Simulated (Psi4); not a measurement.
**B3LYP/6-31G(d) (Cartesian functions) run of CH5FOSi (SMILES CO[SiH2]F)**

Aim: the vertical ionisation energy of CH5FOSi at B3LYP/6-31G* (Cartesian functions), from 2 runs. 

The calculation is run with Psi4 1.11.

1 further run of the same task is left out (set aside as unsound or not needed). Runs told in other sessions of the task aren't counted.

### Step 1. Starting point

CH5FOSi: 9 atoms, total charge 0, spin state singlet. As SMILES, `CO[SiH2]F`. Geometry: relaxed at PBE0-D4/def2-TZVP. This is one conformer, not always the lowest.

Bond lengths: C1–O2 1.412 Å, O2–Si3 1.623 Å, Si3–F4 1.598 Å, C1–H5 1.094 Å, C1–H6 1.091 Å, C1–H7 1.096 Å, Si3–H8 1.474 Å, Si3–H9 1.483 Å. Some angles: C1–O2–Si3 125.2°, O2–Si3–F4 111.1°, O2–C1–H5 110.6°, O2–C1–H6 108.3°, O2–C1–H7 111.7°, O2–Si3–H8 106.8°, O2–Si3–H9 110.6°, F4–Si3–H8 108.2°, F4–Si3–H9 105.9°, H5–C1–H6 108.8°.

### Step 2. Energy and forces at B3LYP/6-31G(d) (Cartesian functions)

job.in

```
memory 2.2 GB

molecule system {
  0 1
  C     -0.280200     1.150700    -0.688400
  O     -0.743600    -0.064200    -0.138000
  Si     0.168900    -1.127700     0.679900
  F      1.202000    -1.865200    -0.290100
  H      0.189600     0.979000    -1.660800
  H     -1.135900     1.813600    -0.823000
  H      0.443400     1.643500    -0.029000
  H     -0.748200    -2.141700     1.231900
  H      0.992400    -0.434200     1.700300
  symmetry c1
  no_reorient
  no_com
}

set {
  basis 6-31G*
  reference rks
  puream false
  e_convergence 1e-09
  d_convergence 1e-08
  scf_type pk
  dft_radial_points 99
  dft_spherical_points 590
}

gradient("b3lyp")
```

Command:

```
$ psi4 -n 1 job.in job.out
```

job.out:

```text
Psi4 1.11 release

gradient() will perform analytic gradient computation.

   => Loading Basis Set <=

    Name: 6-31G*
    Role: ORBITAL
    Keyword: BASIS

         ---------------------------------------------------------
                                   SCF
                              RKS Reference
                        1 Threads,   2098 MiB Core
         ---------------------------------------------------------

  ==> Geometry <==

    Molecular point group: c1
    Full point group: C1

    Geometry (in Angstrom), charge = 0, multiplicity = 1:

       Center              X                  Y                   Z               Mass
    ------------   -----------------  -----------------  -----------------  -----------------
         C           -0.280200000000     1.150700000000    -0.688400000000    12.000000000000
         O           -0.743600000000    -0.064200000000    -0.138000000000    15.994914619570
         SI           0.168900000000    -1.127700000000     0.679900000000    27.976926534650
         F            1.202000000000    -1.865200000000    -0.290100000000    18.998403162730
         H            0.189600000000     0.979000000000    -1.660800000000     1.007825032230
         H           -1.135900000000     1.813600000000    -0.823000000000     1.007825032230
         H            0.443400000000     1.643500000000    -0.029000000000     1.007825032230
         H           -0.748200000000    -2.141700000000     1.231900000000     1.007825032230
         H            0.992400000000    -0.434200000000     1.700300000000     1.007825032230

  Running in c1 symmetry.

  Rotational constants: A =      0.40908  B =      0.09996  C =      0.08960 [cm^-1]
  Rotational constants: A =  12264.00559  B =   2996.77239  C =   2686.07114 [MHz]
  Nuclear repulsion =  182.271974550983259

  Charge       = 0
  Multiplicity = 1
  Electrons    = 42
  Nalpha       = 21
  Nbeta        = 21

  ==> Algorithm <==

  SCF Algorithm Type is PK.
  DIIS enabled.
  MOM disabled.
  Fractional occupation disabled.
  Guess Type is SAD.
  Energy threshold   = 1.00e-09
  Density threshold  = 1.00e-08
  Integral threshold = 1.00e-12

  ==> Primary Basis <==

  Basis Set: 6-31G*
    Blend: 6-31G*
    Number of shells: 36
    Number of basis functions: 74
    Number of Cartesian functions: 74
    Spherical Harmonics?: false
    Max angular momentum: 2

  ==> DFT Potential <==

   => LibXC <=

    Version 7.1.2

   => Composite Functional: B3LYP <=

    B3LYP Hyb-GGA Exchange-Correlation Functional

    Deriv               =              1
    GGA                 =           TRUE
    Meta                =          FALSE

    Exchange Hybrid     =           TRUE
    MP2 Hybrid          =          FALSE

   => Exchange Functionals <=

    0.0800   Slater exchange
    0.7200         Becke 88

   => Exact (HF) Exchange <=

    0.2000               HF

   => Correlation Functionals <=

    0.1900   Vosko, Wilk & Nusair (VWN5_RPA)
    0.8100   Lee, Yang & Parr

   => LibXC Density Thresholds  <==

    XC_HYB_GGA_XC_B3LYP:  1.00E-15

   => Molecular Quadrature <=

    Radial Scheme          =       TREUTLER
    Pruning Scheme         =           NONE
    Nuclear Scheme         =       TREUTLER

    Blocking Scheme        =         OCTREE
    BS radius alpha        =              1
    Pruning alpha          =              1
    Radial Points          =             99
    Spherical Points       =            590
    Total Points           =         499684
    Total Blocks           =           3529
    Max Points             =            256
    Max Functions          =             72
    Weights Tolerance      =       1.00E-15

  ==> Integral Setup <==

  Using in-core PK algorithm.
   Calculation information:
      Number of atoms:                   9
      Number of AO shells:              36
      Number of primitives:             92
      Number of atomic orbitals:        74
      Number of basis functions:        74

      Integral cutoff                 1.00e-12
      Number of threads:                 1

  Performing in-core PK
  Using 7703400 doubles for integral storage.
  We computed 205976 shell quartets total.
  Whereas there are 222111 unique shell quartets.

  ==> DiskJK: Disk-Based J/K Matrices <==

    J tasked:                  Yes
    K tasked:                  Yes
    wK tasked:                  No
    Memory [MiB]:              692
    Schwarz Cutoff:          1E-12

  Cached 100.0% of DFT collocation blocks in 0.860 [GiB].

  Minimum eigenvalue in the overlap matrix is 6.6426305641E-03.
  Reciprocal condition number of the overlap matrix is 1.0416726821E-03.
    Using symmetric orthogonalization.

  ==> Pre-Iterations <==

  SCF Guess: Superposition of Atomic Densities via on-the-fly atomic UHF (no occupation information).

   -------------------------
    Irrep   Nso     Nmo
   -------------------------
     A         74      74
   -------------------------
    Total      74      74
   -------------------------

  ==> Iterations <==

                        Total Energy        Delta E     RMS |[F,P]|

   @RKS iter SAD:  -505.14260184714720   -5.05143e+02   0.00000e+00
   @RKS iter   1:  -505.55806812244901   -4.15466e-01   9.47452e-03 DIIS/ADIIS
   @RKS iter   2:  -505.29902292532779    2.59045e-01   1.45991e-02 DIIS/ADIIS
   @RKS iter   3:  -505.75099513072075   -4.51972e-01   1.73712e-03 DIIS/ADIIS
   @RKS iter   4:  -505.75688103173388   -5.88590e-03   6.68473e-04 DIIS/ADIIS
   @RKS iter   5:  -505.75770112317684   -8.20091e-04   1.87953e-04 DIIS/ADIIS
   @RKS iter   6:  -505.75776387957058   -6.27564e-05   5.89071e-05 DIIS
   @RKS iter   7:  -505.75777172643160   -7.84686e-06   8.34659e-06 DIIS
   @RKS iter   8:  -505.75777190938510   -1.82953e-07   1.19812e-06 DIIS
   @RKS iter   9:  -505.75777191333827   -3.95318e-09   1.81534e-07 DIIS
   @RKS iter  10:  -505.75777191342678   -8.85052e-11   2.84099e-08 DIIS
   @RKS iter  11:  -505.75777191342797   -1.19371e-12   4.37560e-09 DIIS
  Energy and wave function converged.

  ==> Post-Iterations <==

   Electrons on quadrature grid:
      Ntotal   =   42.0000008575 ; deviation = 8.575e-07

    Orbital Energies [Eh]
    ---------------------

    Doubly Occupied:

       1A    -66.180593     2A    -24.682530     3A    -19.158847
       4A    -10.244379     5A     -5.324855     6A     -3.685395
       7A     -3.683674     8A     -3.681909     9A     -1.174686
      10A     -1.026330    11A     -0.701699    12A     -0.557070
      13A     -0.486560    14A     -0.468846    15A     -0.467224
      16A     -0.432863    17A     -0.428909    18A     -0.399033
      19A     -0.346742    20A     -0.317739    21A     -0.304037

    Virtual:

      22A      0.039809    23A      0.048984    24A      0.103160
      25A      0.120375    26A      0.144105    27A      0.155897
      28A      0.169259    29A      0.184143    30A      0.200700
      31A      0.245424    32A      0.327323    33A      0.359877
      34A      0.494812    35A      0.556063    36A      0.582234
      37A      0.616720    38A      0.650351    39A      0.681224
      40A      0.753983    41A      0.825406    42A      0.841444
      43A      0.903404    44A      0.950833    45A      1.014700
      46A      1.058366    47A      1.087942    48A      1.105178
      49A      1.139942    50A      1.199966    51A      1.279417
      52A      1.309898    53A      1.347014    54A      1.498103
      55A      1.533613    56A      1.635883    57A      1.681011
      58A      1.800531    59A      1.848550    60A      1.852595
      61A      2.005965    62A      2.050801    63A      2.086071
      64A      2.105123    65A      2.156071    66A      2.337337
      67A      2.392232    68A      2.657277    69A      2.740059
      70A      2.879865    71A      2.918579    72A      3.785437
      73A      4.177386    74A      4.220181

    Final Occupation by Irrep:
              A
    DOCC [    21 ]
    NA   [    21 ]
    NB   [    21 ]

  @RKS Final Energy:  -505.75777191342797

   => Energetics <=

    Nuclear Repulsion Energy =            182.2719745509832592
    One-Electron Energy =               -1061.1776431607522682
    Two-Electron Energy =                 411.4113992488649387
    DFT Exchange-Correlation Energy =     -38.2635025525238817
    Empirical Dispersion Energy =           0.0000000000000000
    VV10 Nonlocal Energy =                  0.0000000000000000
    Total Energy =                       -505.7577719134279732

Computation Completed

Properties will be evaluated at   0.000000,   0.000000,   0.000000 [a0]

Properties computed using the SCF density matrix

 Multipole Moments:

 ------------------------------------------------------------------------------------
     Multipole            Electronic (a.u.)      Nuclear  (a.u.)        Total (a.u.)
 ------------------------------------------------------------------------------------

 L = 1.  Multiply by 2.5417464519 to convert [e a0] to [Debye]
 Dipole X            :        -10.0005127           10.0040211            0.0035084
 Dipole Y            :         46.5878647          -45.9653203            0.6225444
 Dipole Z            :         -3.8302049            3.9546299            0.1244249
 Magnitude           :                                                    0.6348665

 ------------------------------------------------------------------------------------

	total time  =         10 seconds =       0.17 minutes

         ------------------------------------------------------------
                                   SCF GRAD
         ------------------------------------------------------------

  ==> Geometry <==

    Molecular point group: c1
    Full point group: C1

    Geometry (in Angstrom), charge = 0, multiplicity = 1:

       Center              X                  Y                   Z               Mass
    ------------   -----------------  -----------------  -----------------  -----------------
         C           -0.280200000000     1.150700000000    -0.688400000000    12.000000000000
         O           -0.743600000000    -0.064200000000    -0.138000000000    15.994914619570
         SI           0.168900000000    -1.127700000000     0.679900000000    27.976926534650
         F            1.202000000000    -1.865200000000    -0.290100000000    18.998403162730
         H            0.189600000000     0.979000000000    -1.660800000000     1.007825032230
         H           -1.135900000000     1.813600000000    -0.823000000000     1.007825032230
         H            0.443400000000     1.643500000000    -0.029000000000     1.007825032230
         H           -0.748200000000    -2.141700000000     1.231900000000     1.007825032230
         H            0.992400000000    -0.434200000000     1.700300000000     1.007825032230

  Nuclear repulsion =  182.271974550983259

  ==> Basis Set <==

  Basis Set: 6-31G*
    Blend: 6-31G*
    Number of shells: 36
    Number of basis functions: 74
    Number of Cartesian functions: 74
    Spherical Harmonics?: false
    Max angular momentum: 2

  ==> DirectJKGrad: Integral-Direct SCF Gradients <==

    Gradient:                    1
    J tasked:                  Yes
    K tasked:                  Yes
    wK tasked:                  No
    Integrals threads:           1
    Schwarz Cutoff:          1E-12

  ==> DFT Potential <==

   => LibXC <=

    Version 7.1.2

   => Composite Functional: B3LYP <=

    B3LYP Hyb-GGA Exchange-Correlation Functional

    Deriv               =              1
    GGA                 =           TRUE
    Meta                =          FALSE

    Exchange Hybrid     =           TRUE
    MP2 Hybrid          =          FALSE

   => Exchange Functionals <=

    0.0800   Slater exchange
    0.7200         Becke 88

   => Exact (HF) Exchange <=

    0.2000               HF

   => Correlation Functionals <=

    0.1900   Vosko, Wilk & Nusair (VWN5_RPA)
    0.8100   Lee, Yang & Parr

   => LibXC Density Thresholds  <==

    XC_HYB_GGA_XC_B3LYP:  1.00E-15

   => Molecular Quadrature <=

    Radial Scheme          =       TREUTLER
    Pruning Scheme         =           NONE
    Nuclear Scheme         =       TREUTLER

    Blocking Scheme        =         OCTREE
    BS radius alpha        =              1
    Pruning alpha          =              1
    Radial Points          =             99
    Spherical Points       =            590
    Total Points           =         499684
    Total Blocks           =           3529
    Max Points             =            256
    Max Functions          =             72
    Weights Tolerance      =       1.00E-15

  -Total Gradient:
     Atom            X                  Y                   Z
    ------   -----------------  -----------------  -----------------
       1       -0.001572609868    -0.004105787166     0.001463535154
       2        0.010175087390    -0.001756736909     0.002738345655
       3       -0.002215786136     0.004121139768    -0.009188173081
       4       -0.007091688109     0.005564325210     0.006544354099
       5       -0.000843063909    -0.000065235727     0.001913986029
       6        0.001409220053    -0.001446137823     0.000440803212
       7       -0.001371122140    -0.001171606871    -0.001101934022
       8        0.001075533779    -0.000218857813    -0.001182228246
       9        0.000402297431    -0.000925159243    -0.001644877884

	total time  =          2 seconds =       0.03 minutes

    Psi4 run time: 0:00:12.59
```

It took 14 s on 1 thread of Intel Xeon 6975P-C (Granite Rapids), shared host; peak memory 1.2 GiB.

(Part 1 of 2 ends here.)
